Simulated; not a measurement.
This script for a scan of ordered alloys across composition of V-Li mixtures with the program's Python interface holds a mistake.

The script, `alloy_v.py`:
```python
from collections import Counter
import warnings

import dft as az
import numpy as np
import pandas as pd


def bcc(first, a):
    return (
        az.Lattice.bcc(a)
        .space_group(231)
        .atom(first, (0, 0, 0))
        .primitive()
    )

A_FIRST, A_LAST = 3.03, 3.51


def compute(name, crystal):
    calc = (
        crystal.calculation()
        .basis(420)
        .functional(az.Functional.PBE)
        .kpoints(spacing=0.27)
        .occupations("fermi_dirac", width=0.05)
        .spin("collinear")
        .band_table()
    )
    calc = calc.relax(force_tolerance=0.01, max_steps=30, fix_cell=["shape"])
    return calc.run()


def volume_per_atom(outcome):
    return abs(np.linalg.det(outcome.lattice.cell_ang)) / len(outcome.lattice.sites)


def counts(outcome):
    return Counter(site.symbol for site in outcome.lattice.sites)

warnings.simplefilter("ignore", az.DeckWarning)

phases = {}
for k in range(2 + 1):
    a = A_FIRST + (A_LAST - A_FIRST) * k / 2
    cell = bcc("V", a).conventional().resolved()
    sites = [site.position for site in cell.sites if site.symbol == "V"]
    for position in sites[:k]:
        cell = cell.substitution("Li", at=position, replaces="V")
    phases[f"V{2 - k}Li{k}"] = cell.resolved()
moments = {"V": 1.5}
phases = {name: cell.moments({e: v for e, v in moments.items() if e in cell.species()}) for name, cell in phases.items()}

done = {}
for name, crystal in phases.items():
    done[name] = compute(name, crystal)
    print(f"{name}: {done[name].report['energy_sigma0_ev']:.4f} eV, {len(done[name].lattice.sites)} atoms")

# x is the share of the second element on the mixed sites; both end members stand on this same lattice
x = {name: counts(o)["Li"] / (counts(o)["V"] + counts(o)["Li"]) for name, o in done.items()}
first, last = min(x, key=x.get), max(x, key=x.get)
energy = {name: o.report["energy_sigma0_ev"] / len(o.lattice.sites) for name, o in done.items()}
volume = {name: volume_per_atom(o) for name, o in done.items()}
rows = []
for name in sorted(done, key=x.get):
    line = lambda table: (1 - x[name]) * table[first] + x[name] * table[last]
    rows.append((name, x[name], 1000 * (energy[name] - line(energy)), volume[name], 100 * (volume[name] / line(volume) - 1)))
print(pd.DataFrame(rows, columns=["cell", "x(Li)", "E_mix (meV/atom)", "V (A^3/atom)", "excess V (%)"]).round(4).to_string(index=False))
```

```console
$ python alloy_v.py
Traceback (most recent call last):
  File "alloy_v.py", line 46, in <module>
    cell = bcc("V", a).conventional().resolved()
           ~~~^^^^^^^^
  File "alloy_v.py", line 12, in bcc
    .space_group(231)
     ~~~~~~~~~~~^^^^^
  ...
dft.errors.InputError: .space_group(231): the space groups are numbered 1 to 230, got 231  [crystal.space_group]
```
(Library frames cut from the traceback.)

What is wrong, and how is it mended?

The fault: space groups are numbered 1 to 230. The correction:

```diff
--- before
+++ after
@@ -11,3 +11,3 @@
         az.Lattice.bcc(a)
-        .space_group(231)
+        .space_group(229)
         .atom(first, (0, 0, 0))
```

With that change:

Running `python alloy_v.py` prints:
```text
RunWarning: the starting moments were not kept: the SCF closed with an absolute magnetisation of 7.4e-7 μB, where they sum to 3 μB in size (2 sites). That is at most 0.1 of that sum. Measured as dr2_m measures the in/out step, that magnetisation stands 1.5e-13 eV from none, at or under the dr2_threshold of 1.0e-7 eV: it is no larger than a step whose dr2_m would equal this threshold. The system may hold no moment; this SCF shows only that its start led to no more than that. To try another [...]
V2Li0: -5824.8170 eV, 2 atoms
V1Li1: -3115.5103 eV, 2 atoms
RunWarning: this spin-polarised run has no starting moment large enough to seed its density, so its SCF can try parallel moments of its own, which can die out, and starts no order whose moments cancel. Behind that start scf.lower_state_search: light tries no other order and makes no probe for moments, and off searches nothing, so another order or size of moments can lie lower. To look for one, give starting moments (crystal.atoms[].spin, magnetization.per_species, [...]
V0Li2: -409.3544 eV, 2 atoms
 cell  x(Li)  E_mix (meV/atom)  V (A^3/atom)  excess V (%)
V2Li0    0.0            0.0000       13.4591        0.0000
V1Li1    0.5          787.7069       13.1235      -22.2604
V0Li2    1.0            0.0000       20.3036        0.0000
```
(Warnings from the package without file and line, shortened, repeats left out.)

Reading the output:
- Absolute energies stand on the zero of these potentials, so only differences at equal settings mean something.
- The SCF didn't keep the moments it started from (some shrank, vanished or turned); what is printed is the state reached.
- For the metals among these phases the mesh is modest: differences between phases can be off by up to 40 meV an atom.
- Atoms and volume are relaxed with the cell's shape held, which in cells of lower than cubic symmetry can hide stresses and shift volumes.
- These are small ordered cells, with both end members on the same lattice, which need not be their own; they aren't random solutions. Magnetic phases start from parallel moments and may not end in their lowest magnetic state. Differences under about 40 meV an atom lie within the error of mesh and functional.
- The cells are prototypes set up for this calculation and needn't exist.
- The script silences the warnings on its input, which a real study should read.
- Wall time of the script: 38 s on 1 thread of Arm Neoverse V1 (shared host), peak memory 0.44 GiB.
